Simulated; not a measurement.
# Si2Ni: relaxing cell and atoms, part 3 of 4

Aim: for Si2Ni, 4 runs in a chain (relaxing cell and atoms).

DFT LDA, scalar-relativistic, plane waves, PAW. The steps go on from the part before.

**4. Relaxing cell and atoms**

It takes the final geometry of step 2: the cell is strained.

Input file input.yaml:

```yaml
crystal:
  lattice:
    - [5.4028366755, 0.0, 0.0]
    - [0.0, 5.4028366755, 0.0]
    - [0.0, 0.0, 5.3065484971]
  atoms:
    - { symbol: Ni, position: [0.0, 0.0, 0.0] }
    - { symbol: Ni, position: [0.0, 0.5, 0.5] }
    - { symbol: Ni, position: [0.5, 0.0, 0.5] }
    - { symbol: Ni, position: [0.5, 0.5, 0.0] }
    - { symbol: Si, position: [0.25, 0.25, 0.25] }
    - { symbol: Si, position: [0.75, 0.75, 0.75] }
    - { symbol: Si, position: [0.25, 0.75, 0.75] }
    - { symbol: Si, position: [0.75, 0.25, 0.25] }
    - { symbol: Si, position: [0.75, 0.25, 0.75] }
    - { symbol: Si, position: [0.25, 0.75, 0.25] }
    - { symbol: Si, position: [0.75, 0.75, 0.25] }
    - { symbol: Si, position: [0.25, 0.25, 0.75] }
scf:
  occupations: { method: methfessel_paxton, width: 0.1 }
output:
  forces: true
  stress: true
  eigenvalues: true
kpoints:
  mp_grid: { grid: [10, 10, 10] }
hamiltonian:
  xc: lda
relax:
  f_tol: 0.005
  adjacent_minimum: "off"
  cell: { stress_tol: 0.03, fix: [a, b, angles] }
```

Started as:

```
$ dft run input.yaml --threads 4 --pin off --max-ram 10240MiB --backend cpu --events-out ev --progress --plain --runs-dir out
```

Standard output:

```text
Warning: RAYON_NUM_THREADS=4 ignored (pool sized by the plan → 4); use --threads N
Engine: dft, x86_64-unknown-linux-gnu
Pseudopotentials: kind: paw
Pseudopotential: Ni, paw, valence charge 18, recommended cutoff 420 eV (normal), Ni.paw
Pseudopotential: Si, paw, valence charge 4, recommended cutoff 420 eV (normal), Si.paw
Functional definition: SPW92
  exchange = slater_x
  correlation = pw_c
Crystal: 12 atoms, lattice volume = 154.902 Å³
Basis set: ecut = 420 eV, 2989 PW (Γ)
Bands: 64, of which v1, the nominal top of the filled ones, is band 52 counted from 1 (51 counted from 0)
Symmetry: 64 space group operations
Space group: I4/mmm (ITA 139), of the structure as read, at distance tolerance 5.4e-5 Å
k-points: 126 of 1000
Non-local potential: Ni, projectors of the file, l = 0: 3, l = 1: 2, l = 2: 3, l = 3: 1
Non-local potential: Si, projectors of the file, l = 0: 2, l = 1: 2, l = 2: 2
PAW form: soft (Blöchl's): semilocal exchange-correlation on the pseudo side does not see the compensation charge
PAW frozen core: Ni, regenerated for the run's functional, and the local potential with it (the file was generated under x = pbe(κ = 0.804, μ = 0.2195149727645171), c = pbe(β = 0.06672455060314922))
PAW frozen core: Si, regenerated for the run's functional, and the local potential with it (the file was generated under x = pbe(κ = 0.804, μ = 0.2195149727645171), c = pbe(β = 0.06672455060314922))
PAW one-centre angular grid: Ni, 590 points (default); XC on 64 Gauss nodes
PAW one-centre angular grid: Si, 110 points (default); XC on 64 Gauss nodes
Initial density: superposition of atomic densities (neutral atoms: chi_scale 0, normalization atom), corrected by the library's trained network
Initial wavefunctions: pseudopotential atomic-orbital guess
Functional: x = slater, c = lda
SCF iter   1: F=—  HF=-27968.340587 eV  |F-HF|=—  |Δ(HF+E_count)|=         —  Δρ=1.65e-2  dr2=2.13e-1  ethr=1.77e-3  ⟨swp⟩=8.1  Hψ=34265  notcnv=0  defer=7
preconditioner: auto → Kerker (q_TF=auto, 2.553 Å⁻¹)  [metal: Δε(μ)=0.009 eV  Ē_g=7.517 eV  σ=0.100 eV  W_gap=0.08  n_scr=32 (ndim 8)  ℏωp=25.3 eV  f_vac=0.000  D(μ)=3.33/eV (n_scr^D=18)]
SCF iter   2: F=—  HF=-27968.307309 eV  |F-HF|=—  |Δ(HF+E_count)|=   3.33e-2  S|Δr|=    0.00e0  Δρ=4.52e-3  dr2=1.83e-2  ethr=2.05e-4  ⟨swp⟩=2.0  Hψ=12037  notcnv=0  defer=576
SCF iter   3: F=—  HF=-27968.303468 eV  |F-HF|=—  |Δ(HF+E_count)|=   3.84e-3  S|Δr|=    0.00e0  Δρ=1.39e-3  dr2=3.11e-3  ethr=1.76e-5  ⟨swp⟩=1.3  Hψ=8879  notcnv=0  defer=576
SCF iter   4: F=—  HF=-27968.302191 eV  |F-HF|=—  |Δ(HF+E_count)|=   1.28e-3  S|Δr|=    0.00e0  Δρ=3.69e-4  dr2=3.65e-4  ethr=2.99e-6  ⟨swp⟩=2.4  Hψ=11962  notcnv=0  defer=576
SCF iter   5: F=—  HF=-27968.302073 eV  |F-HF|=—  |Δ(HF+E_count)|=   1.18e-4  S|Δr|=    0.00e0  Δρ=1.04e-4  dr2=1.71e-5  ethr=3.51e-7  ⟨swp⟩=2.2  Hψ=11525  notcnv=0  defer=576
SCF iter   6: F=—  HF=-27968.302069 eV  |F-HF|=—  |Δ(HF+E_count)|=   3.48e-6  S|Δr|=    0.00e0  Δρ=7.23e-5  dr2=5.72e-6  ethr=1.64e-8  ⟨swp⟩=2.0  Hψ=12681  notcnv=0  defer=576
SCF iter   7: F=—  HF=-27968.302069 eV  |F-HF|=—  |Δ(HF+E_count)|=   2.20e-7  S|Δr|=    0.00e0  Δρ=1.12e-5  dr2=2.08e-7  ethr=5.50e-9  ⟨swp⟩=2.1  Hψ=9192  notcnv=0  defer=576
SCF iter   8: F=-27968.302069 eV  HF=-27968.302069 eV  |F-HF|=2.03e-8  |Δ(HF+E_count)|=   2.03e-8  S|Δr|=    0.00e0  Δρ=5.64e-6  dr2=3.73e-8  ethr=9.62e-11  ⟨swp⟩=10.3  Hψ=35119  notcnv=0
the search or the solves at the SCF's close seem to have found levels that the self-consistency loop had missed (the run counts 1). By its estimate they hold under 1e-12 electrons; where the run keeps them, the occupations were computed again with them
SCF 1 converged in 8 iterations: F = -27968.302069 eV  dr2 = 3.73e-8
relax step   1: F+E_penalty+E_count = -27968.30206919 eV  Δ(F+E_penalty+E_count) = +0.000e0 eV  max|allowed force component| = 1.995e-17 eV/Å  Δτ_max = 0.0000 Å  P = -1.926 GPa  Ω = 154.902 Å³  fix = [a, b, alpha, beta, gamma]  reactions: a -2.158, b -2.158 GPa  (8 SCF iters, dr2 threshold 1.00e-7 eV, accepted)
Crystal: 12 atoms, lattice volume = 154.417 Å³
Initial density: handed on by an earlier stage of this run
Initial wavefunctions: those handed on with the density
iter 1 solved again at ethr=2.50e-7 eV; its pass at ethr=3.10e-3 eV (dr2=2.60e-4 eV) is discarded
SCF iter   1: F=—  HF=-27968.305865 eV  |F-HF|=—  |Δ(HF+E_count)|=         —  Δρ=4.42e-4  dr2=1.96e-4  ethr=2.50e-7  ⟨swp⟩=2.9  Hψ=37041  notcnv=0
preconditioner: auto → Kerker (q_TF=auto, 2.554 Å⁻¹)  [metal: Δε(μ)=0.005 eV  Ē_g=7.555 eV  σ=0.100 eV  W_gap=0.04  n_scr=32 (ndim 8)  ℏωp=25.4 eV  f_vac=0.000  D(μ)=3.31/eV (n_scr^D=18)]
SCF iter   2: F=—  HF=-27968.305827 eV  |F-HF|=—  |Δ(HF+E_count)|=   3.88e-5  S|Δr|=    0.00e0  Δρ=1.91e-4  dr2=5.37e-5  ethr=1.89e-7  ⟨swp⟩=1.1  Hψ=8077  notcnv=0
SCF iter   3: F=—  HF=-27968.305812 eV  |F-HF|=—  |Δ(HF+E_count)|=   1.47e-5  S|Δr|=    0.00e0  Δρ=8.45e-5  dr2=1.11e-5  ethr=5.16e-8  ⟨swp⟩=1.3  Hψ=9589  notcnv=0
SCF iter   4: F=—  HF=-27968.305809 eV  |F-HF|=—  |Δ(HF+E_count)|=   2.67e-6  S|Δr|=    0.00e0  Δρ=4.76e-5  dr2=3.15e-6  ethr=1.07e-8  ⟨swp⟩=2.3  Hψ=13234  notcnv=0
SCF iter   5: F=-27968.305809 eV  HF=-27968.305809 eV  |F-HF|=1.85e-8  |Δ(HF+E_count)|=   3.27e-7  S|Δr|=    0.00e0  Δρ=6.93e-6  dr2=9.47e-8  ethr=1.15e-9  ⟨swp⟩=5.6  Hψ=30022  notcnv=0
SCF 2 converged in 5 iterations: F = -27968.305809 eV  dr2 = 9.47e-8
relax step   2: F+E_penalty+E_count = -27968.30580887 eV  Δ(F+E_penalty+E_count) = -3.740e-3 eV  max|allowed force component| = 5.103e-17 eV/Å  Δτ_max = 0.0000 Å  P = -1.408 GPa  Ω = 154.417 Å³  energy of the carried Pulay correction = +2.566e-4 eV  fix = [a, b, alpha, beta, gamma]  reactions: a -1.694, b -1.694 GPa  (5 SCF iters, dr2 threshold 1.20e-6 eV, accepted)
Crystal: 12 atoms, lattice volume = 153.771 Å³
iter 1 solved again at ethr=4.53e-7 eV; its pass at ethr=3.10e-3 eV (dr2=4.71e-4 eV) is discarded
SCF iter   1: F=—  HF=-27968.307860 eV  |F-HF|=—  |Δ(HF+E_count)|=         —  Δρ=5.86e-4  dr2=3.48e-4  ethr=4.53e-7  ⟨swp⟩=3.0  Hψ=38462  notcnv=0
preconditioner: auto → Kerker (q_TF=auto, 2.556 Å⁻¹)  [metal: Δε(μ)=0.008 eV  Ē_g=7.582 eV  σ=0.100 eV  W_gap=0.07  n_scr=32 (ndim 8)  ℏωp=25.4 eV  f_vac=0.000  D(μ)=2.96/eV (n_scr^D=18)]
SCF iter   2: F=—  HF=-27968.307793 eV  |F-HF|=—  |Δ(HF+E_count)|=   6.72e-5  S|Δr|=    0.00e0  Δρ=2.55e-4  dr2=9.50e-5  ethr=3.35e-7  ⟨swp⟩=1.0  Hψ=8076  notcnv=0
SCF iter   3: F=—  HF=-27968.307767 eV  |F-HF|=—  |Δ(HF+E_count)|=   2.60e-5  S|Δr|=    0.00e0  Δρ=1.10e-4  dr2=1.90e-5  ethr=9.13e-8  ⟨swp⟩=1.8  Hψ=11681  notcnv=0
SCF iter   4: F=—  HF=-27968.307763 eV  |F-HF|=—  |Δ(HF+E_count)|=   4.55e-6  S|Δr|=    0.00e0  Δρ=6.15e-5  dr2=5.33e-6  ethr=1.83e-8  ⟨swp⟩=2.5  Hψ=13814  notcnv=0
SCF iter   5: F=-27968.307762 eV  HF=-27968.307762 eV  |F-HF|=2.82e-8  |Δ(HF+E_count)|=   5.47e-7  S|Δr|=    0.00e0  Δρ=9.03e-6  dr2=1.56e-7  ethr=1.15e-9  ⟨swp⟩=3.6  Hψ=31166  notcnv=0
SCF 3 converged in 5 iterations: F = -27968.307762 eV  dr2 = 1.56e-7
relax step   3: F+E_penalty+E_count = -27968.30776206 eV  Δ(F+E_penalty+E_count) = -1.953e-3 eV  max|allowed force component| = 7.662e-17 eV/Å  Δτ_max = 0.0000 Å  P = -0.700 GPa  Ω = 153.771 Å³  energy of the carried Pulay correction = +5.999e-4 eV  fix = [a, b, alpha, beta, gamma]  reactions: a -1.073, b -1.073 GPa  (5 SCF iters, dr2 threshold 1.20e-6 eV, accepted)
Crystal: 12 atoms, lattice volume = 153.805 Å³
iter 1 solved again at ethr=1.05e-9 eV; its pass at ethr=3.10e-3 eV (dr2=1.09e-6 eV) is discarded
SCF iter   1: F=—  HF=-27968.307749 eV  |F-HF|=—  |Δ(HF+E_count)|=         —  Δρ=2.93e-5  dr2=8.09e-7  ethr=1.05e-9  ⟨swp⟩=3.5  Hψ=40260  notcnv=0
preconditioner: auto → Kerker (q_TF=auto, 2.556 Å⁻¹)  [metal: Δε(μ)=0.008 eV  Ē_g=7.580 eV  σ=0.100 eV  W_gap=0.07  n_scr=32 (ndim 8)  ℏωp=25.4 eV  f_vac=0.000  D(μ)=2.98/eV (n_scr^D=18)]
SCF iter   2: F=—  HF=-27968.307749 eV  |F-HF|=—  |Δ(HF+E_count)|=   1.64e-7  S|Δr|=    0.00e0  Δρ=1.39e-5  dr2=2.28e-7  ethr=7.78e-10  ⟨swp⟩=2.4  Hψ=10355  notcnv=0
SCF iter   3: F=—  HF=-27968.307749 eV  |F-HF|=—  |Δ(HF+E_count)|=   4.80e-8  S|Δr|=    0.00e0  Δρ=5.59e-6  dr2=4.12e-8  ethr=2.19e-10  ⟨swp⟩=1.0  Hψ=8064  notcnv=0
SCF iter   4: F=-27968.307749 eV  HF=-27968.307749 eV  |F-HF|=3.34e-9  |Δ(HF+E_count)|=   9.81e-9  S|Δr|=    0.00e0  Δρ=1.54e-6  dr2=2.75e-9  ethr=5.09e-12  ⟨swp⟩=3.0  Hψ=32405  notcnv=0
SCF 4 converged in 4 iterations: F = -27968.307749 eV  dr2 = 2.75e-9
relax step   4: F+E_penalty+E_count = -27968.30774884 eV  Δ(F+E_penalty+E_count) = +1.321e-5 eV  max|allowed force component| = 4.568e-17 eV/Å  Δτ_max = 0.0000 Å  P = -0.737 GPa  Ω = 153.805 Å³  energy of the carried Pulay correction = +5.820e-4 eV  fix = [a, b, alpha, beta, gamma]  reactions: a -1.105, b -1.105 GPa  (4 SCF iters, dr2 threshold 5.29e-9 eV, accepted)
Initial wavefunctions: pseudopotential atomic-orbital guess (no wavefunctions were taken with the density)
iter 1 solved again at ethr=3.57e-6 eV; its pass at ethr=3.10e-3 eV (dr2=3.71e-3 eV) is discarded
SCF iter   1: F=—  HF=-27968.307206 eV  |F-HF|=—  |Δ(HF+E_count)|=         —  Δρ=1.46e-5  dr2=5.64e-8  ethr=3.57e-6  ⟨swp⟩=2.7  Hψ=50822  notcnv=0
eigensolver tolerance schedule: the retry pair's looser diagonalisation over-reported the residual by 65818.05 of it (diagonalisation noise at an unbounded share of the residual, at the tolerance the schedule requests for it); recorded, not acted on — ethr = c·dr2/N_el stays at c = 1.0e-1
SCF iter   2: F=—  HF=-27968.307202 eV  |F-HF|=—  |Δ(HF+E_count)|=   4.37e-6  S|Δr|=    0.00e0  Δρ=1.41e-5  dr2=1.22e-7  ethr=5.42e-11  ⟨swp⟩=3.8  Hψ=22245  notcnv=0
SCF iter   3: F=—  HF=-27968.307202 eV  |F-HF|=—  |Δ(HF+E_count)|=  5.24e-10  S|Δr|=    0.00e0  Δρ=1.86e-6  dr2=1.31e-9  ethr=5.42e-11  ⟨swp⟩=2.0  Hψ=9908  notcnv=0
SCF iter   4: F=—  HF=-27968.307202 eV  |F-HF|=—  |Δ(HF+E_count)|=   3.42e-9  S|Δr|=    0.00e0  Δρ=3.32e-7  dr2=4.90e-11  ethr=1.26e-12  ⟨swp⟩=2.0  Hψ=14678  notcnv=0
SCF iter   5: F=-27968.307202 eV  HF=-27968.307202 eV  |F-HF|=1.46e-11  |Δ(HF+E_count)|=  3.02e-10  S|Δr|=    0.00e0  Δρ=1.47e-7  dr2=2.61e-11  ethr=1.00e-12  ⟨swp⟩=6.8  Hψ=32263  notcnv=0
SCF 5 converged in 5 iterations: F = -27968.307202 eV  dr2 = 2.61e-11
relax step   5: F+E_penalty+E_count = -27968.30720191 eV  Δ(F+E_penalty+E_count) = +5.469e-4 eV  max|allowed force component| = 4.163e-17 eV/Å  Δτ_max = 0.0000 Å  P = -0.741 GPa  Ω = 153.805 Å³  fix = [a, b, alpha, beta, gamma]  reactions: a -1.106, b -1.106 GPa  stress off target by 1.03e-2 GPa on what of the cell is left free  SCF on the basis re-selected at this cell (its energy is not comparable with the rows above)  (5 SCF iters)
basis re-selected at this cell: Δ(F+E_penalty+E_count) = +5.469e-4 eV, ΔP = -0.004 GPa vs the last step (what re-selecting the basis moved, of the pressure what is left beyond the Pulay correction that the steps carried, after the strain that the cell walked since its last selection, with what the two solves' SCF thresholds leave and, on support functions, any second-order correction that the steps lacked; it is no measure of the basis error at this ecutwfc). This SCF's stress stands 1.03e-2 GPa from its target on what of the cell is left free (relax.cell.stress_tol is 3.00e-2 GPa) and its largest allowed force component is 4.16e-17 eV/Å (relax.f_tol is 5.00e-3 eV/Å): within both
SCF converged after 5 iterations
Stability not checked: this state was not tested for a lower state beside it, because cold or Methfessel-Paxton smearing, or corrected tetrahedra, fill the levels in a way that the test cannot read (fill_not_monotonic; see scf.lower_state_search)
Free energy (F): -27968.307202 eV
Harris-Foulkes:  -27968.307202 eV  (|F-HF|=1.46e-11)
Internal energy: -27968.308080 eV  (E = F + TS)
E sigma→0 (E₀):  -27968.307421 eV
Entropy (-TS):   0.000878 eV (0.073 meV/atom)
Fermi energy:    13.491493 eV
--- Per-component energies (eV) ---
  E_band       = -1354.172062
  E_kinetic    = 1494.718832
  E_local      = -19510.349480  (includes V_loc(G=0)·N_el)
  E_nonlocal   = 2740.546460
  E_hartree    = 8431.728710
  E_xc         = -797.926249
  E_vxc        = -843.118273  (∫ρ·V_xc dr)
  E_paw        = -10126.572856  (= ΣΔE_a)
  E_vpaw       = -2099.429763  (= ΣTr[D̂ρ^β])
  E_aug_tail   = 0.001851  (compensation charges beyond the density's cutoff)
  E_ewald      = -10202.866476
  E_core_change = 2.411128  (= ΣΔE_core)
  E_smearing   = 0.000878  (= −TS)
  E_closure    = -0.000000  (closes the sum)
  Σ components = -27968.307202   (vs F -27968.307202, Δ=0.00e0)
--- Forces (eV/Å), atoms counted from 1 ---
  atom   1  Ni     0.00000000    -0.00000000     0.00000000
  atom   2  Ni     0.00000000     0.00000000    -0.00000000
  atom   3  Ni     0.00000000     0.00000000     0.00000000
  atom   4  Ni     0.00000000     0.00000000     0.00000000
  atom   5  Si    -0.00000000    -0.00000000    -0.00000000
  atom   6  Si     0.00000000     0.00000000     0.00000000
  atom   7  Si    -0.00000000    -0.00000000    -0.00000000
  atom   8  Si     0.00000000     0.00000000     0.00000000
  atom   9  Si    -0.00000000    -0.00000000    -0.00000000
  atom  10  Si     0.00000000     0.00000000     0.00000000
  atom  11  Si    -0.00000000    -0.00000000    -0.00000000
  atom  12  Si     0.00000000     0.00000000     0.00000000
  max |Σ_I F_I| component: 1.21e-17 eV/Å
--- Stress (GPa, compression-positive) ---
       -1.106380       0.000000       0.000000
        0.000000      -1.106380       0.000000
        0.000000       0.000000      -0.010341
  P = ⅓ Tr σ = -0.7410 GPa (-7.410 kbar)
--- Band table (eV; the first three rows and the last of 126) ---
  k-point 0: bands = ["-90.4472", "-90.4472", "-90.4472", "-90.4472", "-51.2869", "-51.2862", "-51.2862", "-51.2858", "-51.2781", "-51.2781", "-51.2775", "-51.2775", "-51.2773", "-51.2773", "-51.2770", "-51.2770", "-0.5997", "3.3846", "3.3846", "3.7558", "5.2250", "5.2250", "5.2511", "5.8327", "6.1142", "6.1142", "8.0235", "8.1060", "8.1060", "8.7597", "8.7597", "8.7755", "8.7755", "9.0503", "9.0503", "9.6461", "9.6461", "9.7086", "9.7086", "9.7355", "9.7355", "9.7782", "9.8474", "9.8558", "9.8558", "9.9366", "10.2328", "10.2454", "10.2454", "12.9738", "13.1442", "13.1442", "13.3005", "14.7198", "14.8708", "14.8708", "15.0342", "15.3572", "15.3572", "15.6196", "15.6196", "15.8890", "17.9522", "17.9522"]
  k-point 1: bands = ["-90.4472", "-90.4472", "-90.4472", "-90.4472", "-51.2869", "-51.2862", "-51.2862", "-51.2858", "-51.2781", "-51.2781", "-51.2775", "-51.2775", "-51.2774", "-51.2774", "-51.2770", "-51.2770", "-0.5473", "3.3275", "3.4258", "3.4258", "5.2742", "5.2742", "5.7370", "5.8717", "5.9759", "5.9759", "7.9436", "8.1093", "8.1093", "8.6969", "8.6969", "8.7188", "8.7188", "8.8768", "8.8768", "9.6463", "9.6463", "9.7342", "9.7342", "9.7890", "9.8189", "9.8265", "9.8265", "9.9919", "10.0143", "10.0143", "10.2212", "10.3365", "10.3365", "12.9743", "13.2553", "13.2558", "13.2558", "14.5519", "14.5519", "14.7391", "15.0448", "15.0448", "15.2423", "15.6944", "16.4881", "16.4881", "18.0255", "18.0255"]
  k-point 2: bands = ["-90.4472", "-90.4472", "-90.4472", "-90.4472", "-51.2868", "-51.2862", "-51.2862", "-51.2859", "-51.2781", "-51.2781", "-51.2774", "-51.2774", "-51.2774", "-51.2774", "-51.2770", "-51.2770", "-0.3906", "2.6022", "3.5489", "3.5489", "5.4209", "5.4209", "5.6342", "5.6342", "5.9872", "6.6202", "7.7253", "8.1205", "8.1205", "8.1336", "8.1336", "8.5663", "8.5663", "9.1029", "9.1029", "9.6469", "9.6469", "9.7289", "9.7289", "9.7303", "9.8202", "10.0974", "10.0974", "10.1216", "10.1216", "10.1684", "10.1879", "10.6018", "10.6018", "12.9763", "13.1677", "13.5952", "13.5952", "13.7011", "13.7011", "14.8002", "15.1054", "15.5560", "15.5560", "15.7967", "17.0512", "17.4783", "17.4783", "18.2938"]
  k-point 125: bands = ["-90.4472", "-90.4472", "-90.4472", "-90.4472", "-51.2863", "-51.2863", "-51.2863", "-51.2863", "-51.2778", "-51.2778", "-51.2778", "-51.2778", "-51.2772", "-51.2772", "-51.2772", "-51.2772", "2.6863", "2.6863", "2.6863", "2.6863", "3.3064", "3.3064", "3.3064", "3.3064", "8.4767", "8.4767", "8.4767", "8.4767", "8.5286", "8.5286", "8.5286", "8.5286", "9.5870", "9.5870", "9.5870", "9.5870", "9.9925", "9.9925", "9.9925", "9.9925", "10.0084", "10.0084", "10.0084", "10.0084", "11.8923", "11.8923", "11.8923", "11.8923", "12.0719", "12.0719", "12.0719", "12.0719", "15.2648", "15.2648", "15.2648", "15.2648", "15.2989", "15.2989", "15.2989", "15.2989", "15.3248", "15.3248", "15.3248", "15.3248"]
--- Relaxed structure (4 steps of the walk, 4 accepted, 1 SCFs on fresh bases) ---
  F+E_penalty+E_count = -27968.30720191 eV   max|allowed force component| = 4.163e-17 eV/Å   (the final SCF, on the basis selected at the relaxed cell)
  cell:  # Å, volume = 153.8048 Å³
    - [5.4028366755, -3.425312134863196e-127, -3.692561400508538e-98]
    - [-3.425312134863196e-127, 5.4028366755, -8.038010051257902e-128]
    - [-3.626753375532063e-98, -7.894758386941233e-128, 5.268974674196148]
  atoms:
    - { symbol: Ni, position: [-7.490204611925183e-36, -2.6485502752469753e-36, -6.740044833391347e-36] }
    - { symbol: Ni, position: [-2.6932246172390937e-35, 0.5, 0.5000000000000001] }
    - { symbol: Ni, position: [0.5, -1.5876796994990907e-35, 0.5000000000000001] }
    - { symbol: Ni, position: [0.5, 0.5, -5.3400530494178604e-36] }
    - { symbol: Si, position: [0.25, 0.25, 0.25000000000000006] }
    - { symbol: Si, position: [0.7500000000000001, 0.7500000000000001, 0.7500000000000002] }
    - { symbol: Si, position: [0.25, 0.7500000000000001, 0.7500000000000002] }
    - { symbol: Si, position: [0.7500000000000001, 0.25, 0.25000000000000006] }
    - { symbol: Si, position: [0.7500000000000001, 0.25, 0.7500000000000002] }
    - { symbol: Si, position: [0.25, 0.7500000000000001, 0.25000000000000006] }
    - { symbol: Si, position: [0.7500000000000001, 0.7500000000000001, 0.25000000000000006] }
    - { symbol: Si, position: [0.25, 0.25, 0.7500000000000002] }
```

Run time: 2.4 min. Hardware: 4 threads of Intel Xeon Platinum 8259CL at 2.50GHz (Skylake/Cascade Lake), shared host; peak memory 1.2 GiB.

Step by step:

```
step  energy from step 1 (eV/cell)  largest force component (eV/Å)  pressure (GPa)  volume (Å³)
   1                        0.0000                          0.0000           -1.93       154.90
   2                       -0.0037                          0.0000           -1.41       154.42
   3                       -0.0057                          0.0000           -0.70       153.77
   4                       -0.0057                          0.0000           -0.74       153.80
   5                       -0.0051                          0.0000           -0.74       153.80
```

Step 1 is the start. Step 5 repeats the geometry before it on a plane-wave basis chosen anew for that cell, so its energy need not be comparable with the rows above.

|  | before | after | change |
| --- | --- | --- | --- |
| a (Å) | 5.403 | 5.403 | 0.0 % |
| b (Å) | 5.403 | 5.403 | 0.0 % |
| c (Å) | 5.307 | 5.269 | -0.7 % |
| volume (Å³/atom) | 12.91 | 12.82 | -0.7 % |
| shortest distance (Å) | 2.326 | 2.320 | -0.2 % |
| space group (0.01 Å) | I4/mmm | I4/mmm | same |

The run keeps the 64 symmetry operations of the start, so it could not have lowered the symmetry.

[end of part 3 of 4]
